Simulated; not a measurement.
# HgPtBr3: a trial structure relaxed, part 2 of 2

The task: take a trial cell of HgPtBr3 to zero force and stress.

DFT PBE, scalar-relativistic, plane waves, PAW. The steps go on from the part before.

### Step 5. Spin check on a coarse mesh

File input.yaml:

```yaml
crystal:
  lattice:
    - [5.1778029106, 0.0, 0.0]
    - [0.0, 5.1778029106, 0.0]
    - [0.0, 0.0, 5.1778029106]
  atoms:
    - { symbol: Hg, position: [0.0, 0.0, 0.0] }
    - { symbol: Pt, position: [0.5, 0.5, 0.5], spin: 1.0 }
    - { symbol: Br, position: [0.5, 0.5, 0.0] }
    - { symbol: Br, position: [0.0, 0.5, 0.5] }
    - { symbol: Br, position: [0.5, 0.0, 0.5] }
basis:
  ecutwfc: 420
kpoints:
  mp_grid: { grid: [4, 4, 4] }
hamiltonian:
  xc: pbe
scf:
  occupations: { method: gaussian, width: 0.1 }
  lower_state_search: "off"
output:
  forces: true
  stress: true
  eigenvalues: true
  populations: true
magnetization:
  spin_polarized: true
```

Started as:

```console
> dft run input.yaml --threads 1 --pin off --max-ram 2048MiB --backend cpu --events-out ev --progress --plain --runs-dir out
```

The program printed, cut to the lines that bear on the results:

```text
[...]
SCF converged after 18 iterations
Magnetization: -0.0000 μB (29.5000 up, 29.5000 down)
Absolute magnetization: 0.0000 μB (∫|ρ↑−ρ↓|, with the PAW one-centre terms)
Spin contamination: 0.0000 ħ² per cell (⟨S²⟩ above its minimum at these occupations)
Per-site moments (μB) at R_I (Å): [(-1.7980483354762746e-7, 1.51026956426474), (-2.3703618496150406e-6, 1.06792185031125), (-3.6553721396188435e-7, 1.06792185031125), (-3.6553721391818173e-7, 1.06792185031125), (-3.655372139729099e-7, 1.06792185031125)]
Free energy (F): -34686.180869 eV
[...]
E sigma→0 (E₀):  -34686.174618 eV
Entropy (-TS):   -0.012501 eV (-2.500 meV/atom)
Fermi energy:    6.567113 eV
[...]
--- Forces (eV/Å), atoms counted from 1 ---
  atom   1  Hg     0.00000000     0.00000000     0.00000000
  atom   2  Pt     0.00000000    -0.00000000     0.00000000
  atom   3  Br     0.00000000    -0.00000000    -0.00000000
  atom   4  Br     0.00000000     0.00000000    -0.00000000
  atom   5  Br     0.00000000    -0.00000000     0.00000000
[...]
--- Stress (GPa, compression-positive) ---
       -0.117583       0.000000       0.000000
       -0.000000      -0.117583       0.000000
        0.000000       0.000000      -0.117583
  P = ⅓ Tr σ = -0.1176 GPa (-1.176 kbar)
--- Band table (eV; the first three rows and the last of 20) ---
[...]
--- Löwdin populations: 5 sites ---
  site symbol       q [e]    m [muB]
     0     Hg     19.6771    -0.0000
     1     Pt     17.5081    -0.0000
     2     Br      7.1956    -0.0000
     3     Br      7.1956    -0.0000
     4     Br      7.1956    -0.0000
  spilling = 0.003863 (of n_electrons = 59.000000)
```

Wall time 5.5 s (1 thread of Intel Xeon 6975P-C (Granite Rapids), shared host); peak memory 0.48 GiB.

By site:

```
atom  Löwdin electrons
 Hg1             19.68
 Pt2             17.51
 Br3              7.20
 Br4              7.20
 Br5              7.20
```

The Löwdin counts miss 0.23 of the 59 electrons, which the atomic orbitals do not span, so they are no charges.

The same cell is solved with trial moments on Pt. The largest site moment that stays is 0.00 μB and the cell's total 0.00 μB. The workflow keeps spin only above 0.25 μB on a site, so the next run goes without spin.

### Step 6. Relaxation on the finer mesh

The end of the coarse run is made exact in the group found at a tolerance of 0.06 Å and reduced to its primitive cell.

File input.yaml:

```yaml
crystal:
  lattice:
    - [5.1778029106, 0.0, 0.0]
    - [0.0, 5.1778029106, 0.0]
    - [0.0, 0.0, 5.1778029106]
  atoms:
    - { symbol: Hg, position: [0.0, 0.0, 0.0] }
    - { symbol: Pt, position: [0.5, 0.5, 0.5] }
    - { symbol: Br, position: [0.5, 0.5, 0.0] }
    - { symbol: Br, position: [0.0, 0.5, 0.5] }
    - { symbol: Br, position: [0.5, 0.0, 0.5] }
basis:
  ecutwfc: 420
kpoints:
  mp_grid: { grid: [8, 8, 8] }
hamiltonian:
  xc: pbe
scf:
  occupations: { method: gaussian, width: 0.1 }
output:
  forces: true
  stress: true
  eigenvalues: true
  write_density: true
  write_potential: true
  elf: true
  volumetric_format: npy
relax:
  adjacent_minimum: "off"
  f_tol: 0.01
  max_steps: 80
  cell: { stress_tol: 0.05 }
```

Started as:

```console
> dft run input.yaml --threads 1 --pin off --max-ram 2048MiB --backend cpu --events-out ev --progress --plain --runs-dir out
```

The program printed, cut to the lines that bear on the results:

```text
Warning: RAYON_NUM_THREADS=1 ignored (pool sized by the plan → 1); use --threads N
[...]
[... 5 set-up lines as earlier in the session ...]
[...]
Crystal: 5 atoms, lattice volume = 138.815 Å³
Basis set: ecut = 420 eV, 2721 PW (Γ), exchange–correlation on 72×72×72 points (8 copies of the dense FFT grid, shifted against one another)
Bands: 36, of which v1, the nominal top of the filled ones, is band 30 counted from 1 (29 counted from 0)
[... 1 set-up line as earlier in the session ...]
Space group: Pm-3m (ITA 221), of the structure as read, at distance tolerance 5.2e-5 Å
k-points: 35 of 512
[...]
--- Stress (GPa, compression-positive) ---
       -0.004552       0.000000       0.000000
        0.000000      -0.004552      -0.000000
        0.000000      -0.000000      -0.004552
  P = ⅓ Tr σ = -0.0046 GPa (-0.046 kbar)
--- Band table (eV; the first three rows and the last of 35) ---
[...]
--- Relaxed structure (2 steps of the walk, 2 accepted, 1 SCFs on fresh bases) ---
  F+E_penalty+E_count = -34686.13093517 eV   max|allowed force component| = 2.101e-29 eV/Å   (the final SCF, on the basis selected at the relaxed cell)
  cell:  # Å, volume = 139.2664 Å³
    - [5.183409048262006, 4.81482486096809e-35, 6.419766481290786e-35]
    - [4.81482486096809e-35, 5.183409048262006, -1.6049416203226965e-35]
    - [8.024708101613482e-35, -1.6049416203226965e-35, 5.183409048262006]
  atoms:
    - { symbol: Hg, position: [9.6864300362627e-37, -9.547187604491424e-37, -3.680843413779826e-37] }
    - { symbol: Pt, position: [0.5, 0.5, 0.5] }
    - { symbol: Br, position: [0.5, 0.5, -7.749144029010153e-38] }
    - { symbol: Br, position: [-7.749144029010126e-37, 0.5, 0.5] }
    - { symbol: Br, position: [0.5, 8.130547211688016e-37, 0.5] }
```

Wall time 17 s (1 thread of Intel Xeon 6975P-C (Granite Rapids), shared host); peak memory 0.54 GiB.

Step by step:

| step | energy from step 1 (eV/cell) | largest force component (eV/Å) | pressure (GPa) | volume (Å³) |
| --- | --- | --- | --- | --- |
| 1 | 0.0000 | 0.0000 | 0.14 | 138.82 |
| 2 | -0.0001 | 0.0000 | 0.00 | 139.27 |
| 3 | -0.0002 | 0.0000 | 0.00 | 139.27 |

Step 1 is the start. Step 3 repeats the geometry before it on a plane-wave basis chosen anew for that cell, so its energy need not be comparable with the rows above.

|  | before | after | change |
| --- | --- | --- | --- |
| a (Å) | 5.178 | 5.183 | +0.1 % |
| b (Å) | 5.178 | 5.183 | +0.1 % |
| c (Å) | 5.178 | 5.183 | +0.1 % |
| volume (Å³/atom) | 27.76 | 27.85 | +0.3 % |
| shortest distance (Å) | 2.589 | 2.592 | +0.1 % |
| space group (0.01 Å) | Pm-3m | Pm-3m | same |

The run keeps the 48 symmetry operations of the start, so it could not have lowered the symmetry.

Density in a lattice plane of the grid's cell (edges 5.18 and 5.18 Å, at 0.500 of the third edge), which holds Pt and Br.

Ten even steps from '0' (0.01 e/Å³) to '9' (11.92 e/Å³):
```
000000000000000000000000
000000000000000000000000
000000000000000000000000
000000000000000000000000
000000000000000000000000
000000000000000000000000
000000000011111000000000
000000000134543100000000
000000001257875210000000
000000001369996310000000
000000001257875210000000
000000000134543100000000
000000000011111000000000
000000000000000000000000
000000000000000000000000
000000000000000000000000
000000000000000000000000
000000000000000000000000
000000000000000000000000
000000000000000000000000
```
Columns run along the first of these edges and rows up along the second, over one cell in 24 and 20 even steps from the bottom left corner. Atoms in the plane (fractional): Pt at (0.50, 0.50), Br at (0.50, 1.00), Br at (1.00, 0.50).

ELF in the same plane.

Ten even steps from '0' (0.01) to '9' (0.91):
```
000014799940004999741000
000002589974347998520000
110001257888888875210001
542100124567776542100124
886420012233333221002468
998742112222222221124789
999864222344444322246899
568875323566666532357886
003786323577777532368730
001686323567776532368610
003786323577777532368730
568875323566666532357886
999864222344444322246899
998742112222222221124789
886420012233333221002468
542100124567776542100124
110001257888888875210001
000002589974347998520000
000014799940004999741000
000025899830003899852000
```
Columns run along the first of these edges and rows up along the second, over one cell in 24 and 20 even steps from the bottom left corner. Atoms in the plane (fractional): Pt at (0.50, 0.50), Br at (0.50, 1.00), Br at (1.00, 0.50).

Both are smooth fields of the valence electrons: close to the nuclei they are not physical.

Maxima of ELF outside the ion cores: 0.91 beside Br, off the lines to its neighbours, 0.8 Å from Br.

### Step 7. Changing settings: ecutrho_ratio 9, mp_grid.grid [12, 12, 12], occupations.method fermi_dirac, occupations.width 0.01

File input.yaml:

```yaml
crystal:
  lattice:
    - [5.1834090483, 0.0, 0.0]
    - [0.0, 5.1834090483, 0.0]
    - [0.0, 0.0, 5.1834090483]
  atoms:
    - { symbol: Hg, position: [0.0, 0.0, 0.0] }
    - { symbol: Pt, position: [0.5, 0.5, 0.5] }
    - { symbol: Br, position: [0.5, 0.5, 0.0] }
    - { symbol: Br, position: [0.0, 0.5, 0.5] }
    - { symbol: Br, position: [0.5, 0.0, 0.5] }
basis:
  ecutwfc: 420
  ecutrho_ratio: 9
kpoints:
  mp_grid: { grid: [12, 12, 12] }
hamiltonian:
  xc: pbe
scf:
  occupations: { method: fermi_dirac, width: 0.01 }
output:
  forces: true
  eigenvalues: true
  stress: true
```

Started as:

```console
> dft run input.yaml --threads 1 --pin off --max-ram 2048MiB --backend cpu --events-out ev --progress --plain --runs-dir out
```

The program printed, cut to the lines that bear on the results:

```text
Warning: RAYON_NUM_THREADS=1 ignored (pool sized by the plan → 1); use --threads N
[...]
[... 5 set-up lines as earlier in the session ...]
[...]
Crystal: 5 atoms, lattice volume = 139.266 Å³
Basis set: ecut = 420 eV, 2777 PW (Γ), exchange–correlation on 108×108×108 points (8 copies of the dense FFT grid, shifted against one another)
Bands: 36, of which v1, the nominal top of the filled ones, is band 30 counted from 1 (29 counted from 0)
[... 2 set-up lines as earlier in the session ...]
k-points: 84 of 1728
[...]
SCF iter   1: F=—  HF=-34686.133789 eV  |F-HF|=—  |Δ(HF+E_count)|=         —  Δρ=1.06e-2  dr2=3.88e-1  ethr=1.77e-3  ⟨swp⟩=7.6  Hψ=13630  notcnv=0
[...]
SCF iter  10: F=-34686.101091 eV  HF=-34686.101091 eV  |F-HF|=1.14e-9  |Δ(HF+E_count)|=   7.01e-8  Δρ=8.71e-7  dr2=1.50e-9  ethr=1.69e-10  ⟨swp⟩=10.2  Hψ=13102  notcnv=0
[...]
SCF converged after 10 iterations
Free energy (F): -34686.101091 eV
[...]
E sigma→0 (E₀):  -34686.100427 eV
Entropy (-TS):   -0.001329 eV (-0.266 meV/atom)
Fermi energy:    6.344977 eV
[...]
--- Forces (eV/Å), atoms counted from 1 ---
  atom   1  Hg    -0.00000000    -0.00000000    -0.00000000
  atom   2  Pt     0.00000000     0.00000000     0.00000000
  atom   3  Br    -0.00000000     0.00000000     0.00000000
  atom   4  Br     0.00000000     0.00000000     0.00000000
  atom   5  Br    -0.00000000     0.00000000     0.00000000
[...]
--- Stress (GPa, compression-positive) ---
        0.019176       0.000000       0.000000
        0.000000       0.019176       0.000000
        0.000000       0.000000       0.019176
  P = ⅓ Tr σ = 0.0192 GPa (0.192 kbar)
--- Band table (eV; the first three rows and the last of 84) ---
[...]
```

It took 14 s on 1 thread of Intel Xeon 6975P-C (Granite Rapids), shared host; peak memory 0.76 GiB.

```
    run     ending        energy change  pressure (GPa)  gap (eV)  force (eV/Å)  cycles  time
 step 6  converged                    0             0.0      0.00          0.00       -  17 s
variant  converged  +4.1 meV/atom (σ→0)             0.0      0.00          0.00      10  14 s
```

Changing the numerical grids, k-point mesh and smearing moves the energy by +4.1 meV/atom (σ→0 values). More than one kind of setting changed, and this run alone doesn't tell their shares apart.

### Step 8. What came out

The summary covers parts 1 to 2. Changes of volume or cell count from the first structure of part 1.

```
                              quantity                                                                      value
symmetry at the end (tolerance 0.05 Å)                                                space group Pm-3m (No. 221)
                     conventional cell  a = 5.183 Å, b = 5.183 Å, c = 5.183 Å, α = 90.00°, β = 90.00°, γ = 90.00°
                                volume                                                              27.85 Å³/atom
              energy over the elements                                                              -0.02 eV/atom
                       gap on the mesh                                                               none (metal)
```

In words: The space group Pm-3m (No. 221) is kept, and the volume per atom grows by 9.0 % from the first guess. The formation energy of this structure is too near zero to say whether it is bound against the elements. No finished test with a distortion of lower symmetry is shown, so the end may be a saddle point. The runs treat Hg, Pt without spin-orbit coupling. A spin-polarised run here lost its starting moments, which speaks against magnetism, though one start doesn't rule it out. Other magnetic orders were not searched.
